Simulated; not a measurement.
# NaWSe3: a trial structure relaxed

The task: take a trial cell of NaWSe3 to zero force and stress.

Method: DFT PBE, scalar-relativistic, plane waves, PAW.

1 further run of the same task is left out (set aside as unsound or not needed).

### Step 1. The system as given

The structure is tetragonal, space group P4/mmm (No. 123). Conventional cell: a = 5.718 Å, b = 5.718 Å, c = 4.468 Å, α = 90.00°, β = 90.00°, γ = 90.00°. Na (site symmetry 4/mmm) has 8 Se at 3.63 Å and 4 W at 4.04 Å as nearest neighbours. W (site symmetry 4/mmm) is surrounded by 2 Se at 2.23 Å. Around Se (site symmetry mmm) lie 2 Se at 2.86 Å and 4 Na at 3.63 Å and 4 W at 3.63 Å. Se (site symmetry 4/mmm) has 2 W at 2.23 Å as nearest neighbours.

Coordinates:

```cif
data_structure
_symmetry_space_group_name_H-M 'P 1'
_symmetry_Int_Tables_number 1
_cell_length_a 5.7178
_cell_length_b 5.7178
_cell_length_c 4.4683
_cell_angle_alpha 90.000
_cell_angle_beta 90.000
_cell_angle_gamma 90.000
_cell_volume 146.08
loop_
_atom_site_label
_atom_site_type_symbol
_atom_site_fract_x
_atom_site_fract_y
_atom_site_fract_z
_atom_site_occupancy
Na1 Na 0.00000 0.00000 0.50000 1
W1 W 0.50000 0.50000 0.50000 1
Se1 Se 0.00000 0.50000 0.00000 1
Se2 Se 0.50000 0.00000 0.00000 1
Se3 Se 0.50000 0.50000 0.00000 1
```

A structure generator made this guess: random cell by space group and Wyckoff sites (P4/mmm, No. 123). The dimensions are guesses.

### Step 2. A first look at the guess

input.yaml

```yaml
crystal:
  lattice:
    - [5.71777094, 0.0, 0.0]
    - [0.0, 5.71777094, 0.0]
    - [0.0, 0.0, 4.46828056]
  atoms:
    - { symbol: Na, position: [0.0, 0.0, 0.5] }
    - { symbol: W, position: [0.5, 0.5, 0.5] }
    - { symbol: Se, position: [0.0, 0.5, 0.0] }
    - { symbol: Se, position: [0.5, 0.0, 0.0] }
    - { symbol: Se, position: [0.5, 0.5, 0.0] }
basis:
  ecutwfc: 420
kpoints:
  mp_grid: { grid: [4, 4, 4] }
hamiltonian:
  xc: pbe
scf:
  occupations: { method: gaussian, width: 0.1 }
  lower_state_search: "off"
output:
  forces: true
  stress: true
  eigenvalues: true
```

On the command line:

```bash
> dft run input.yaml --threads 1 --pin off --max-ram 2560MiB --backend cpu --events-out ev --progress --plain --runs-dir out
```

What it wrote, cut to the lines that bear on the results:

```text
[...]
SCF converged after 8 iterations
Free energy (F): -28273.687389 eV
[...]
E sigma→0 (E₀):  -28273.664943 eV
Entropy (-TS):   -0.044891 eV (-8.978 meV/atom)
Fermi energy:    6.049190 eV
[...]
--- Forces (eV/Å), atoms counted from 1 ---
  atom   1  Na     0.00000000     0.00000000     0.00000000
  atom   2  W      0.00000000     0.00000000     0.00000000
  atom   3  Se     0.00000000    -0.00000000     0.00000000
  atom   4  Se     0.00000000    -0.00000000     0.00000000
  atom   5  Se     0.00000000    -0.00000000     0.00000000
[...]
--- Stress (GPa, compression-positive) ---
       -3.362994       0.000000       0.000000
        0.000000      -3.362994       0.000000
        0.000000       0.000000       8.101983
  P = ⅓ Tr σ = 0.4587 GPa (4.587 kbar)
--- Band table (eV; the first three rows and the last of 18) ---
[...]
```

Run time: 7.6 s. Hardware: 1 thread of Arm Neoverse V1, shared host; peak memory 0.42 GiB.

The probe gives pressure 0.5 GPa, largest force 0.00 eV/Å, gap on this mesh none (metal). A cheap, loose relaxation comes first.

### Step 3. A loose first relaxation

input.yaml: that of step 2 with these lines changed.

```diff
@@ -24 +24,9 @@
   eigenvalues: true
+  populations: true
+magnetization:
+  spin_polarized: true
+relax:
+  adjacent_minimum: "off"
+  f_tol: 0.04
+  max_steps: 70
+  cell: { stress_tol: 0.4 }
```

On the command line:

```bash
> dft run input.yaml --threads 1 --pin off --max-ram 2560MiB --backend cpu --events-out ev --progress --plain --runs-dir out
```

What it wrote:

```text
Warning: RAYON_NUM_THREADS=1 ignored (pool sized by the plan → 1); use --threads N
Engine: dft, aarch64-unknown-linux-gnu
Pseudopotentials: kind: paw
Pseudopotential: Na, paw, valence charge 9, recommended cutoff 420 eV (normal), Na.paw
Pseudopotential: W, paw, valence charge 14, recommended cutoff 420 eV (normal), W.paw
Pseudopotential: Se, paw, valence charge 16, recommended cutoff 420 eV (normal), Se.paw
Functional definition: PBE
  parameter kappa = 0.804
  parameter beta = 0.06672455060314922
  exchange = pbe_x(kappa = kappa, mu = beta*pi^2/3)
  correlation = pbe_c(beta = beta)
Crystal: 5 atoms, lattice volume = 146.081 Å³
Basis set: ecut = 420 eV, 2891 PW (Γ), exchange–correlation on 80×80×60 points (8 copies of the dense FFT grid, shifted against one another)
Bands: 43, of which v1, the nominal top of the filled ones, is band 36 counted from 1 (35 counted from 0)
Symmetry: 16 space group operations
Space group: P4/mmm (ITA 123), of the structure as read, at distance tolerance 5.3e-5 Å
k-points: 18 of 64
Non-local potential: Na, projectors of the file, l = 0: 3, l = 1: 2, l = 2: 1
Non-local potential: W, projectors of the file, l = 0: 3, l = 1: 2, l = 2: 2, l = 3: 1
Non-local potential: Se, projectors of the file, l = 0: 2, l = 1: 2, l = 2: 3, l = 3: 1
PAW form: soft (Blöchl's): semilocal exchange-correlation on the pseudo side does not see the compensation charge
PAW one-centre angular grid: Na, 110 points (default); XC on 64 Gauss nodes
PAW one-centre angular grid: W, 590 points (default); XC on 64 Gauss nodes
PAW one-centre angular grid: Se, 590 points (default); XC on 64 Gauss nodes
Initial density: superposition of atomic densities (chi_scale 0.1, normalization cell, long waves kept (reshape's long-wave potential 0.01 eV rms))
Initial wavefunctions: pseudopotential atomic-orbital guess
Functional: x = pbe(κ = 0.804, μ = 0.2195149727645171), c = pbe(β = 0.06672455060314922)
SCF iter   1: F=—  HF=-28275.370312 eV  |F-HF|=—  |Δ(HF+E_count)|=         —  Δρ=2.45e-2 (↑2.45e-2 ↓2.45e-2)  dr2=4.11e0  dr2_m=0.00e0  M=0.000 μB ∫|m|=0.000 μB  β_m=0.30  ethr=3.10e-3  ⟨swp⟩=5.8  Hψ=2738  notcnv=0
preconditioner: auto → Kerker (q_TF=auto, 2.419 Å⁻¹)  [metal: Δε(μ)=0.062 eV  Ē_g=7.192 eV  σ=0.100 eV  W_gap=0.33  n_scr=30 (ndim 8)  ℏωp=15.4 eV  f_vac=0.040  D(μ)=6.95/eV (n_scr^D=64)]
spin=Collinear: Kerker preconditioning applied to the charge; magnetization (m = ρ↑ − ρ↓) channel mixes plain (no charge-response kernel on spin).
SCF iter   2: F=—  HF=-28274.665641 eV  |F-HF|=—  |Δ(HF+E_count)|=   7.05e-1  Δρ=1.66e-2 (↑1.66e-2 ↓1.66e-2)  dr2=2.25e0  dr2_m=0.00e0  M=0.000 μB ∫|m|=0.000 μB  β_m=0.59  ethr=3.10e-3  ⟨swp⟩=2.0  Hψ=1030  notcnv=0  defer=23
SCF iter   3: F=—  HF=-28273.989387 eV  |F-HF|=—  |Δ(HF+E_count)|=   6.76e-1  Δρ=9.03e-3 (↑9.03e-3 ↓9.03e-3)  dr2=1.48e0  dr2_m=0.00e0  M=0.000 μB ∫|m|=0.000 μB  β_m=0.54  ethr=3.10e-3  ⟨swp⟩=2.3  Hψ=1177  notcnv=0  defer=23
SCF iter   4: F=—  HF=-28269.867135 eV  |F-HF|=—  |Δ(HF+E_count)|=    4.12e0  Δρ=5.19e-2 (↑5.19e-2 ↓3.98e-2)  dr2=1.94e0  dr2_m=2.65e0  M=6.259 μB ∫|m|=6.336 μB  ethr=2.09e-3  ⟨swp⟩=2.0  Hψ=999  notcnv=0  defer=28
Mixer restart at iter 4: flushing history
SCF iter   5: F=—  HF=-28273.605916 eV  |F-HF|=—  |Δ(HF+E_count)|=         —  Δρ=1.71e-2 (↑1.67e-2 ↓1.71e-2)  dr2=4.27e-1  dr2_m=3.18e-1  M=3.478 μB ∫|m|=3.667 μB  β_m=0.54  ethr=2.09e-3  ⟨swp⟩=4.0  Hψ=3158  notcnv=0  defer=59
SCF iter   6: F=—  HF=-28273.849991 eV  |F-HF|=—  |Δ(HF+E_count)|=   2.44e-1  Δρ=1.19e-2 (↑1.19e-2 ↓1.13e-2)  dr2=2.30e-1  dr2_m=1.64e-1  M=2.923 μB ∫|m|=3.129 μB  β_m=0.77  ethr=6.01e-4  ⟨swp⟩=2.3  Hψ=2054  notcnv=0  defer=62
SCF iter   7: F=—  HF=-28274.012624 eV  |F-HF|=—  |Δ(HF+E_count)|=   1.63e-1  Δρ=3.90e-3 (↑3.90e-3 ↓3.65e-3)  dr2=8.79e-2  dr2_m=1.32e-2  M=2.500 μB ∫|m|=2.716 μB  β_m=0.88  ethr=3.24e-4  ⟨swp⟩=2.0  Hψ=1993  notcnv=0  defer=62
SCF iter   8: F=—  HF=-28274.010348 eV  |F-HF|=—  |Δ(HF+E_count)|=   2.28e-3  Δρ=1.85e-3 (↑1.85e-3 ↓1.14e-3)  dr2=4.70e-2  dr2_m=8.75e-4  M=2.293 μB ∫|m|=2.513 μB  β_m=0.94  ethr=1.24e-4  ⟨swp⟩=2.1  Hψ=2337  notcnv=0  defer=64
SCF iter   9: F=—  HF=-28274.002705 eV  |F-HF|=—  |Δ(HF+E_count)|=   7.64e-3  Δρ=7.16e-4 (↑6.16e-4 ↓7.16e-4)  dr2=1.19e-2  dr2_m=4.61e-5  M=2.295 μB ∫|m|=2.490 μB  β_m=0.97  ethr=6.61e-5  ⟨swp⟩=2.8  Hψ=2790  notcnv=0  defer=59
SCF iter  10: F=—  HF=-28273.998881 eV  |F-HF|=—  |Δ(HF+E_count)|=   3.82e-3  Δρ=3.77e-4 (↑3.77e-4 ↓3.35e-4)  dr2=2.10e-3  dr2_m=3.65e-5  M=2.272 μB ∫|m|=2.456 μB  β_m=0.90  ethr=1.68e-5  ⟨swp⟩=2.0  Hψ=2570  notcnv=0  defer=55
SCF iter  11: F=—  HF=-28273.998175 eV  |F-HF|=—  |Δ(HF+E_count)|=   7.06e-4  Δρ=3.03e-4 (↑3.03e-4 ↓2.25e-4)  dr2=2.14e-4  dr2_m=6.55e-5  M=2.270 μB ∫|m|=2.451 μB  β_m=0.95  ethr=2.96e-6  ⟨swp⟩=2.0  Hψ=2541  notcnv=0  defer=54
SCF iter  12: F=—  HF=-28273.998462 eV  |F-HF|=—  |Δ(HF+E_count)|=   2.87e-4  Δρ=1.42e-4 (↑1.42e-4 ↓1.02e-4)  dr2=3.71e-5  dr2_m=1.46e-5  M=2.282 μB ∫|m|=2.464 μB  β_m=0.86  ethr=3.01e-7  ⟨swp⟩=2.0  Hψ=2719  notcnv=0  defer=54
SCF iter  13: F=—  HF=-28273.998574 eV  |F-HF|=—  |Δ(HF+E_count)|=   1.12e-4  Δρ=7.59e-5 (↑7.59e-5 ↓5.59e-5)  dr2=7.33e-6  dr2_m=4.33e-6  M=2.287 μB ∫|m|=2.471 μB  β_m=0.93  ethr=5.23e-8  ⟨swp⟩=2.0  Hψ=2722  notcnv=0  defer=57
SCF iter  14: F=—  HF=-28273.998592 eV  |F-HF|=—  |Δ(HF+E_count)|=   1.85e-5  Δρ=2.12e-5 (↑1.44e-5 ↓2.12e-5)  dr2=1.47e-6  dr2_m=2.94e-7  M=2.290 μB ∫|m|=2.477 μB  β_m=0.97  ethr=1.03e-8  ⟨swp⟩=2.0  Hψ=2781  notcnv=0  defer=57
SCF iter  15: F=—  HF=-28273.998594 eV  |F-HF|=—  |Δ(HF+E_count)|=   1.21e-6  Δρ=7.84e-6 (↑7.73e-6 ↓7.84e-6)  dr2=3.31e-7  dr2_m=3.70e-8  M=2.290 μB ∫|m|=2.478 μB  β_m=0.98  ethr=2.07e-9  ⟨swp⟩=2.0  Hψ=2730  notcnv=0  defer=57
SCF iter  16: F=—  HF=-28273.998594 eV  |F-HF|=—  |Δ(HF+E_count)|=   1.83e-7  Δρ=3.63e-6 (↑3.28e-6 ↓3.63e-6)  dr2=1.10e-7  dr2_m=2.19e-9  M=2.290 μB ∫|m|=2.478 μB  β_m=0.98  ethr=4.66e-10  ⟨swp⟩=2.0  Hψ=2725  notcnv=0  defer=57
SCF iter  17: F=-28273.998594 eV  HF=-28273.998594 eV  |F-HF|=1.73e-8  |Δ(HF+E_count)|=   1.09e-8  Δρ=2.60e-6 (↑2.60e-6 ↓1.42e-6)  dr2=4.15e-8  dr2_m=2.08e-9  M=2.290 μB ∫|m|=2.478 μB  ethr=1.41e-10  ⟨swp⟩=9.4  Hψ=5374  notcnv=0
SCF 1 converged in 17 iterations: F = -28273.998594 eV  dr2 = 4.15e-8
relax step   1: F+E_penalty+E_count = -28273.99859381 eV  Δ(F+E_penalty+E_count) = +0.000e0 eV  max|allowed force component| = 7.092e-29 eV/Å  Δτ_max = 0.0000 Å  P = +1.573 GPa  Ω = 146.081 Å³  (17 SCF iters, dr2 threshold 1.00e-7 eV, accepted)
[... 21 lines left out ...]
relax step   2: F+E_penalty+E_count = -28274.34234522 eV  Δ(F+E_penalty+E_count) = -3.438e-1 eV  max|allowed force component| = 3.787e-29 eV/Å  Δτ_max = 0.0000 Å  P = -1.156 GPa  Ω = 144.582 Å³  energy of the carried Pulay correction = +9.785e-5 eV  (11 SCF iters, dr2 threshold 5.00e-7 eV, accepted)
[... 14 lines left out ...]
relax step   3: F+E_penalty+E_count = -28274.37426381 eV  Δ(F+E_penalty+E_count) = -3.192e-2 eV  max|allowed force component| = 7.100e-29 eV/Å  Δτ_max = 0.0000 Å  P = -0.020 GPa  Ω = 138.584 Å³  energy of the carried Pulay correction = +6.005e-4 eV  (8 SCF iters, dr2 threshold 5.00e-7 eV, accepted)
[... 14 lines left out ...]
relax step   4: F+E_penalty+E_count = -28274.37358464 eV  Δ(F+E_penalty+E_count) = +6.792e-4 eV  max|allowed force component| = 8.188e-29 eV/Å  Δτ_max = 0.0000 Å  P = -0.022 GPa  Ω = 138.584 Å³  stress off target by 2.56e-1 GPa  SCF on the basis re-selected at this cell (its energy is not comparable with the rows above)  (8 SCF iters)
basis re-selected at this cell: Δ(F+E_penalty+E_count) = +6.792e-4 eV, ΔP = -0.002 GPa vs the last step (what re-selecting the basis moved, of the pressure what is left beyond the Pulay correction that the steps carried, after the strain that the cell walked since its last selection, with what the two solves' SCF thresholds leave and, on support functions, any second-order correction that the steps lacked; it is no measure of the basis error at this ecutwfc). The dense FFT grid was sized anew with the basis: this SCF ran on 40×40×32 points, the steps before it on 40×40×30, so part of this shift can come from that change (see relax.cell in the input reference). This SCF's stress stands 2.56e-1 GPa from its target on what of the cell is left free (relax.cell.stress_tol is 4.00e-1 GPa) and its largest allowed force component is 8.19e-29 eV/Å (relax.f_tol is 4.00e-2 eV/Å): within both
SCF converged after 8 iterations
Magnetization: 2.7109 μB (36.8554 up, 34.1446 down)
Absolute magnetization: 2.9007 μB (∫|ρ↑−ρ↓|, with the PAW one-centre terms)
Spin contamination: 0.0938 ħ² per cell (⟨S²⟩ above its minimum at these occupations)
Per-site moments (μB) at R_I (Å): [(0.01363605465523609, 1.481046796320721), (1.4183674837087685, 0.9686118930984798), (0.04076103725290959, 1.120397524738452), (0.04076103725290936, 1.120397524738452), (-0.04291582767005595, 0.9686118930984798)]
Free energy (F): -28274.373585 eV
Harris-Foulkes:  -28274.373585 eV  (|F-HF|=1.26e-9)
Internal energy: -28274.364036 eV  (E = F + TS)
E sigma→0 (E₀):  -28274.368810 eV
Entropy (-TS):   -0.009549 eV (-1.910 meV/atom)
Fermi energy:    6.865740 eV
--- Per-component energies (eV) ---
  E_band       = -1711.496983
  E_kinetic    = 921.184034
  E_local      = -10940.654516  (includes V_loc(G=0)·N_el)
  E_nonlocal   = -1664.709727
  E_hartree    = 5031.400242
  E_xc         = -613.554485
  E_vxc        = -576.811485  (∫ρ·V_xc dr)
  E_paw        = -14562.621299  (= ΣΔE_a)
  E_vpaw       = 486.693991  (= ΣTr[D̂ρ^β])
  E_aug_tail   = -0.001851  (compensation charges beyond the density's cutoff)
  E_ewald      = -6445.406433
  E_smearing   = -0.009549  (= −TS)
  E_closure    = -0.000000  (closes the sum)
  Σ components = -28274.373585   (vs F -28274.373585, Δ=0.00e0)
--- Forces (eV/Å), atoms counted from 1 ---
  atom   1  Na    -0.00000000     0.00000000     0.00000000
  atom   2  W      0.00000000     0.00000000     0.00000000
  atom   3  Se     0.00000000     0.00000000     0.00000000
  atom   4  Se    -0.00000000     0.00000000     0.00000000
  atom   5  Se     0.00000000    -0.00000000     0.00000000
  max |Σ_I F_I| component: 9.55e-29 eV/Å
--- Stress (GPa, compression-positive) ---
        0.095183       0.000000       0.000000
        0.000000       0.095183       0.000000
        0.000000       0.000000      -0.255533
  P = ⅓ Tr σ = -0.0217 GPa (-0.217 kbar)
--- Band table (eV; the first three rows and the last of 36) ---
  k-point 0 ↑: bands = ["-67.7995", "-45.4036", "-42.3827", "-42.3813", "-42.2600", "-42.2600", "-42.2490", "-40.6906", "-40.6900", "-40.6730", "-40.6730", "-40.5426", "-40.5419", "-40.4386", "-40.4386", "-40.4148", "-40.4146", "-32.2931", "-32.2265", "-32.2265", "-17.3198", "-17.3198", "-17.2942", "-8.7861", "-5.1167", "-4.4829", "0.7366", "0.7366", "2.5305", "4.9419", "5.2087", "5.2087", "5.7529", "5.7529", "5.7636", "5.8115", "5.9974", "6.2110", "8.1581", "10.3468", "10.3468", "10.3761", "11.7615"]
[... 3 lines left out ...]
--- Relaxed structure (3 steps of the walk, 3 accepted, 1 SCFs on fresh bases) ---
  F+E_penalty+E_count = -28274.37358464 eV   max|allowed force component| = 8.188e-29 eV/Å   (the final SCF, on the basis selected at the relaxed cell)
  cell:  # Å, volume = 138.5837 Å³
    - [5.432230422974313, 0.0, 0.0]
    - [0.0, 5.432230422974313, 0.0]
    - [0.0, 0.0, 4.696300087750205]
  atoms:
    - { symbol: Na, position: [5.684045085502254e-35, 5.052484520446447e-36, 0.5] }
    - { symbol: W, position: [0.5, 0.5, 0.5] }
    - { symbol: Se, position: [6.31560565055806e-36, 0.5, 0.0] }
    - { symbol: Se, position: [0.5, -1.1789130547708378e-35, 0.0] }
    - { symbol: Se, position: [0.5, 0.5, 0.0] }
--- Löwdin populations: 5 sites ---
  site symbol       q [e]    m [muB]
     0     Na      8.3700     0.0010
     1      W     13.6675     2.6566
     2     Se     16.4649     0.0443
     3     Se     16.4649     0.0443
     4     Se     15.7656    -0.0796
  spilling = 0.003761 (of n_electrons = 71.000000)
```

Wall time 85 s (1 thread of Arm Neoverse V1, shared host); peak memory 0.52 GiB.

Relaxation path:

| step | energy from step 1 (eV/cell) | largest force component (eV/Å) | pressure (GPa) | volume (Å³) |
| --- | --- | --- | --- | --- |
| 1 | 0.0000 | 0.0000 | 1.57 | 146.08 |
| 2 | -0.3438 | 0.0000 | -1.16 | 144.58 |
| 3 | -0.3757 | 0.0000 | -0.02 | 138.58 |
| 4 | -0.3750 | 0.0000 | -0.02 | 138.58 |

Step 1 is the start. Step 4 repeats the geometry before it on a plane-wave basis chosen anew for that cell, so its energy need not be comparable with the rows above.

|  | before | after | change |
| --- | --- | --- | --- |
| a (Å) | 5.718 | 5.432 | -5.0 % |
| b (Å) | 5.718 | 5.432 | -5.0 % |
| c (Å) | 4.468 | 4.696 | +5.1 % |
| volume (Å³/atom) | 29.22 | 27.72 | -5.1 % |
| shortest distance (Å) | 2.234 | 2.348 | +5.1 % |
| space group (0.01 Å) | P4/mmm | P4/mmm | same |

The run keeps the 16 symmetry operations of the start, so it could not have lowered the symmetry.

By site:

| atom | moment in the atom's sphere (μB) | Löwdin electrons |
| --- | --- | --- |
| Na1 | 0.01 | 8.37 |
| W2 | 1.42 | 13.67 |
| Se3 | 0.04 | 16.46 |
| Se4 | 0.04 | 16.46 |
| Se5 | -0.04 | 15.77 |

The Löwdin counts miss 0.27 of the 71 electrons, which the atomic orbitals do not span, so they are no charges.

### Step 4. Full relaxation

The end of the coarse run is made exact in the group found at a tolerance of 0.06 Å and reduced to its primitive cell.

input.yaml

```yaml
crystal:
  lattice:
    - [5.432230423, 0.0, 0.0]
    - [0.0, 5.432230423, 0.0]
    - [0.0, 0.0, 4.6963000878]
  atoms:
    - { symbol: Na, position: [0.0, 0.0, 0.5] }
    - { symbol: W, position: [0.5, 0.5, 0.5], spin: 1.56 }
    - { symbol: Se, position: [0.0, 0.5, 0.0] }
    - { symbol: Se, position: [0.5, 0.0, 0.0] }
    - { symbol: Se, position: [0.5, 0.5, 0.0] }
basis:
  ecutwfc: 420
kpoints:
  mp_grid: { grid: [8, 8, 8] }
hamiltonian:
  xc: pbe
scf:
  occupations: { method: gaussian, width: 0.1 }
output:
  forces: true
  stress: true
  eigenvalues: true
  populations: true
magnetization:
  spin_polarized: true
relax:
  adjacent_minimum: "off"
  f_tol: 0.01
  max_steps: 80
  cell: { stress_tol: 0.05 }
```

On the command line:

```bash
> dft run input.yaml --threads 1 --pin off --max-ram 2560MiB --backend cpu --events-out ev --progress --plain --runs-dir out
```

What it wrote, cut to the lines that bear on the results:

```text
Warning: RAYON_NUM_THREADS=1 ignored (pool sized by the plan → 1); use --threads N
[...]
[... 5 set-up lines as earlier in the session ...]
[...]
Crystal: 5 atoms, lattice volume = 138.584 Å³
Basis set: ecut = 420 eV, 2667 PW (Γ), exchange–correlation on 80×80×64 points (8 copies of the dense FFT grid, shifted against one another)
Bands: 44, of which v1, the nominal top of the filled ones, is band 36 counted from 1 (35 counted from 0)
[... 1 set-up line as earlier in the session ...]
Space group: P4/mmm (ITA 123), of the structure as read, at distance tolerance 5.2e-5 Å
[...]
  F+E_penalty+E_count = -28274.36086761 eV   max|allowed force component| = 1.606e-28 eV/Å   (the final SCF, on the basis selected at the relaxed cell)
  cell:  # Å, volume = 138.7886 Å³
    - [5.45746312833898, 2.0216901731510988e-34, 0.0]
    - [2.0216901731510988e-34, 5.45746312833898, 0.0]
    - [0.0, 0.0, 4.659853807541585]
  atoms:
    - { symbol: Na, position: [1.3904521554651455e-35, -2.0358213830017573e-36, 0.49999999999999994] }
    - { symbol: W, position: [0.49999999999999994, 0.49999999999999994, 0.49999999999999994] }
    - { symbol: Se, position: [-1.606498506314311e-36, 0.49999999999999994, 0.0] }
    - { symbol: Se, position: [0.49999999999999994, 1.8419336322396846e-36, 0.0] }
    - { symbol: Se, position: [0.49999999999999994, 0.49999999999999994, 0.0] }
--- Löwdin populations: 5 sites ---
  site symbol       q [e]    m [muB]
     0     Na      8.3646     0.0061
     1      W     13.6749     2.3999
     2     Se     16.4664    -0.0344
     3     Se     16.4664    -0.0344
     4     Se     15.7595    -0.0947
  spilling = 0.003778 (of n_electrons = 71.000000)
```

Wall time 5.4 min (1 thread of Arm Neoverse V1, shared host); peak memory 0.86 GiB.

Relaxation path:

| step | energy from step 1 (eV/cell) | largest force component (eV/Å) | pressure (GPa) | volume (Å³) |
| --- | --- | --- | --- | --- |
| 1 | 0.0000 | 0.0000 | -0.27 | 138.58 |
| 2 | -0.0069 | 0.0000 | 0.15 | 138.42 |
| 3 | -0.0071 | 0.0000 | 0.02 | 138.79 |
| 4 | -0.0071 | 0.0000 | 0.02 | 138.79 |

Step 1 is the start. Step 4 repeats the geometry before it on a plane-wave basis chosen anew for that cell, so its energy need not be comparable with the rows above.

|  | before | after | change |
| --- | --- | --- | --- |
| a (Å) | 5.432 | 5.457 | +0.5 % |
| b (Å) | 5.432 | 5.457 | +0.5 % |
| c (Å) | 4.696 | 4.660 | -0.8 % |
| volume (Å³/atom) | 27.72 | 27.76 | +0.1 % |
| shortest distance (Å) | 2.348 | 2.330 | -0.8 % |
| space group (0.01 Å) | P4/mmm | P4/mmm | same |

The run keeps the 16 symmetry operations of the start, so it could not have lowered the symmetry.

Site by site:

| atom | moment in the atom's sphere (μB) | Löwdin electrons |
| --- | --- | --- |
| Na1 | 0.02 | 8.36 |
| W2 | 1.24 | 13.67 |
| Se3 | -0.01 | 16.47 |
| Se4 | -0.01 | 16.47 |
| Se5 | -0.06 | 15.76 |

The Löwdin counts miss 0.27 of the 71 electrons, which the atomic orbitals do not span, so they are no charges.

### Step 5. What came out

```
                              quantity                                                                      value
symmetry at the end (tolerance 0.05 Å)                                               space group P4/mmm (No. 123)
                     conventional cell  a = 5.457 Å, b = 5.457 Å, c = 4.660 Å, α = 90.00°, β = 90.00°, γ = 90.00°
                                volume                                                              27.76 Å³/atom
              energy over the elements                                                              +0.82 eV/atom
                       gap on the mesh                                                               none (metal)
                          total moment                                                               2.28 μB/cell
```

**Reading.** The space group P4/mmm (No. 123) is kept, and the volume per atom shrinks by 5.0 % from the first guess. The formation energy is positive, so the separate elements lie lower. No finished test with a distortion of lower symmetry is shown, so the end may be a saddle point. Spin-orbit coupling is left out for W. An odd count of electrons in a cell without spin polarisation forces a partly filled band, so those cells are metals by count; spin or a larger cell could change that. Other magnetic orders were not searched.
